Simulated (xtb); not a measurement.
# B10H10Te (closo-1-TeB10 (no H on Te)): GFN2-xTB

We compute a geometry optimisation of B10H10Te (closo-1-TeB10 (no H on Te)). 

Program for the calculation: xtb 6.7.1.

2 further runs of the same task are left out: 2 set aside as unsound or not needed.

**1. The structure to begin with**

The species is B10H10Te (21 atoms), meant as a singlet with charge 0. All atoms were displaced at random from a relaxed shape. The run starts from this shape.

Some bond lengths: B1–B3 1.758 Å, B2–B3 1.690 Å, B2–B4 1.686 Å, B3–B4 1.709 Å, B1–B5 1.769 Å, B1–B6 1.797 Å, B5–B6 1.742 Å, B6–Te7 2.176 Å, B1–B9 1.771 Å, B3–B9 1.598 Å, B1–B10 1.753 Å, B4–B10 1.721 Å, B5–B10 1.759 Å, B8–B10 1.766 Å, B2–B11 1.653 Å, B4–B11 1.747 Å. Some angles: B1–B3–B2 120.0°, B1–B3–B4 110.8°, B1–B3–B9 63.5°, B2–B3–B4 59.5°, B2–B3–B9 73.7°, B4–B3–B9 121.2°, B3–B1–B5 108.6°, B3–B1–B6 108.5°, B3–B1–B9 53.8°, B3–B1–B10 65.8°.

**2. A geometry optimisation at GFN2-xTB**

The input, xcontrol:

```
$opt
   hessian=swart
$end
```

The input, mol.coord:

```
$coord
      3.066874322178      0.064288482760      0.113156800343  b
     -1.960534162515      1.356332028689     -2.096575546227  b
      0.836468371804      2.312552345011     -0.888794888195  b
     -1.803894764045      2.212850394676      0.968635816961  b
      1.460059095670     -2.388122492735      1.720822403607  b
      2.368563827345     -2.893586436549     -1.403197236580  b
     -1.696803984563     -3.264010551499     -1.892126076804  te
     -2.138584157978     -0.853249139791      2.494816429731  b
      1.469904568779      0.086398278418     -2.827653892061  b
      0.761786395359      0.794818808018      2.378106944274  b
     -3.909295331275     -0.083147949484     -0.125288842063  b
      5.165547464403      0.642487985112      0.411790219817  h
     -2.571671591219      2.477317565817     -3.994862130198  h
      1.611293877423      4.436339947433     -1.170288491719  h
     -2.936502116840      3.926850886972      2.182652571204  h
      1.834508327264     -4.212350709881      3.082275590093  h
      3.690899683052     -4.496754491637     -2.267350096110  h
     -2.913258485507     -1.931621352809      4.027233138712  h
      1.979733779942      0.500021532576     -5.057530719120  h
      1.576711889343      1.460210273760      4.129372835748  h
     -6.149773521892     -0.161363713782     -0.066386078758  h
$end
```

Started as:

```sh
xtb --opt tight -u 0 --gfn 2 -I xcontrol --parallel 1 -- mol.coord | tee out.txt
```

Log:

```text
* xtb version 6.7.1
[...]
          :  # basis functions                  60          :
[...]
          :  # electrons                        46          :
[...]
          :  Hamiltonian                  GFN2-xTB          :
[...]
          :  net charge                          0          :
          :  unpaired electrons                  0          :
[...]
   *** convergence criteria satisfied after 22 iterations ***
[...]
   *** GEOMETRY OPTIMIZATION CONVERGED AFTER 22 ITERATIONS ***
[...]
   *** convergence criteria satisfied after 3 iterations ***
[...]
         ::                     SUMMARY                     ::
         :::::::::::::::::::::::::::::::::::::::::::::::::::::
         :: total energy             -20.498784141231 Eh    ::
         :: gradient norm              0.000616549875 Eh/a0 ::
         :: HOMO-LUMO gap              2.037094682202 eV    ::
         ::.................................................::
         :: SCC energy               -20.692676887112 Eh    ::
         :: -> isotropic ES            0.131297719864 Eh    ::
         :: -> anisotropic ES          0.000225881119 Eh    ::
         :: -> anisotropic XC         -0.001493919410 Eh    ::
         :: -> dispersion             -0.025976999225 Eh    ::
         :: repulsion energy           0.193892745881 Eh    ::
         :: add. restraining           0.000000000000 Eh    ::
         :: total charge              -0.000000000000 e     ::
         :::::::::::::::::::::::::::::::::::::::::::::::::::::
[...]
        23        2.0000           -0.3300242              -8.9804 (HOMO)
        24                         -0.2551623              -6.9433 (LUMO)
[...]
     #   Z          covCN         q      C6AA      α(0)
     1   5 b        5.502     0.101    20.951     7.375
     2   5 b        4.992     0.121    20.628     7.318
     3   5 b        5.393     0.068    21.521     7.475
     4   5 b        5.506     0.101    20.951     7.375
     5   5 b        4.836     0.122    20.608     7.315
     6   5 b        4.689     0.099    20.983     7.381
     7  52 te       4.523     0.047   417.669    37.772
     8   5 b        4.764     0.120    20.645     7.321
     9   5 b        4.977     0.121    20.629     7.318
    10   5 b        5.383     0.066    21.557     7.481
    11   5 b        4.683     0.097    21.019     7.387
    12   1 h        0.937    -0.114     6.056     3.847
    13   1 h        0.937    -0.110     5.930     3.807
    14   1 h        0.936    -0.109     5.893     3.796
[...]
     #   Z sym  total        # sym  WBO       # sym  WBO       # sym  WBO
 ---------------------------------------------------------------------------
     1   5 b    3.655 --    12 h    0.963     6 b    0.550     3 b    0.524
                             9 b    0.513    10 b    0.511     5 b    0.495
     2   5 b    3.569 --    13 h    0.951    11 b    0.630     3 b    0.597
                             4 b    0.521     9 b    0.377     7 te   0.373
     3   5 b    3.687 --    14 h    0.950     9 b    0.605     2 b    0.597
                             1 b    0.524     4 b    0.523    10 b    0.425
     4   5 b    3.656 --    15 h    0.963    11 b    0.540     3 b    0.523
                             2 b    0.521    10 b    0.514     8 b    0.494
     5   5 b    3.558 --    16 h    0.950     6 b    0.671    10 b    0.611
                             1 b    0.495     8 b    0.366     7 te   0.343
     6   5 b    3.566 --    17 h    0.927     5 b    0.671     9 b    0.638
                             7 te   0.589     1 b    0.550
     7  52 te   2.749 --     6 b    0.589    11 b    0.589     2 b    0.373
[...]
molecular dipole:
                 x           y           z       tot (Debye)
 q only:       -0.317      -0.614      -0.330
   full:       -0.383      -0.789      -0.416       2.468
molecular quadrupole (traceless):
[...]
          | TOTAL ENERGY              -20.498784141231 Eh   |
          | GRADIENT NORM               0.000616549875 Eh/α |
          | HOMO-LUMO GAP               2.037094682202 eV   |
           -------------------------------------------------
[...]
```

Standard error:

```text
normal termination of xtb
```

Run time: 0.63 s. Hardware: 1 thread of Intel Xeon at 2.70GHz, shared host.

The path in brief:

```csv
step,energy from the first frame kept (eV)
0,0.0000
1,-0.3945
2,-0.7660
3,-0.8433
4,-0.8869
5,-0.9351
6,-0.9554
7,-0.9602
8,-0.9620
9,-0.9640
10,-0.9657
11,-0.9666
12,-0.9669
13,-0.9672
14,-0.9674
15,-0.9675
16,-0.9677
17,-0.9679
18,-0.9680
19,-0.9680
20,-0.9681
21,-0.9681
```

After the run. Some bond lengths: B1–B3 1.769 Å, B2–B3 1.746 Å, B2–B4 1.771 Å, B3–B4 1.769 Å, B1–B5 1.787 Å, B1–B6 1.724 Å, B5–B6 1.711 Å, B6–Te7 2.212 Å, B4–B8 1.780 Å, B1–B9 1.774 Å, B3–B9 1.742 Å, B6–B9 1.731 Å, B1–B10 1.779 Å, B4–B10 1.781 Å, B5–B10 1.743 Å, B8–B10 1.733 Å. Some angles: B1–B3–B2 117.7°, B1–B3–B4 112.2°, B1–B3–B9 60.7°, B2–B3–B4 60.5°, B2–B3–B9 70.7°, B4–B3–B9 118.4°, B3–B1–B5 107.5°, B3–B1–B6 110.7°, B3–B1–B9 58.9°, B3–B1–B10 64.5°.

**3. Outcome**

Level: GFN2-xTB.

| quantity | value |
| --- | --- |
| total energy at the end | -20.49878 Eh |
| dipole moment | 2.47 D |
| HOMO energy | -8.98 eV |
| LUMO energy | -6.94 eV |
| HOMO–LUMO gap | 2.04 eV |
| dispersion energy | -68.20 kJ/mol |
| mean polarisability (D4 model) | 149.1 bohr³ |

What this shows: At the final geometry: Some bond lengths: B1–B3 1.769 Å, B2–B3 1.746 Å, B2–B4 1.771 Å, B3–B4 1.769 Å, B1–B5 1.787 Å, B1–B6 1.724 Å, B5–B6 1.711 Å, B6–Te7 2.212 Å, B4–B8 1.780 Å, B1–B9 1.774 Å, B3–B9 1.742 Å, B6–B9 1.731 Å, B1–B10 1.779 Å, B4–B10 1.781 Å, B5–B10 1.743 Å, B8–B10 1.733 Å. Some angles: B1–B3–B2 117.7°, B1–B3–B4 112.2°, B1–B3–B9 60.7°, B2–B3–B4 60.5°, B2–B3–B9 70.7°, B4–B3–B9 118.4°, B3–B1–B5 107.5°, B3–B1–B6 110.7°, B3–B1–B9 58.9°, B3–B1–B10 64.5°. The optimisation took 22 steps and changed the energy by -0.968 eV. Mulliken charges run from -0.11 on H15 to +0.12 on B5.
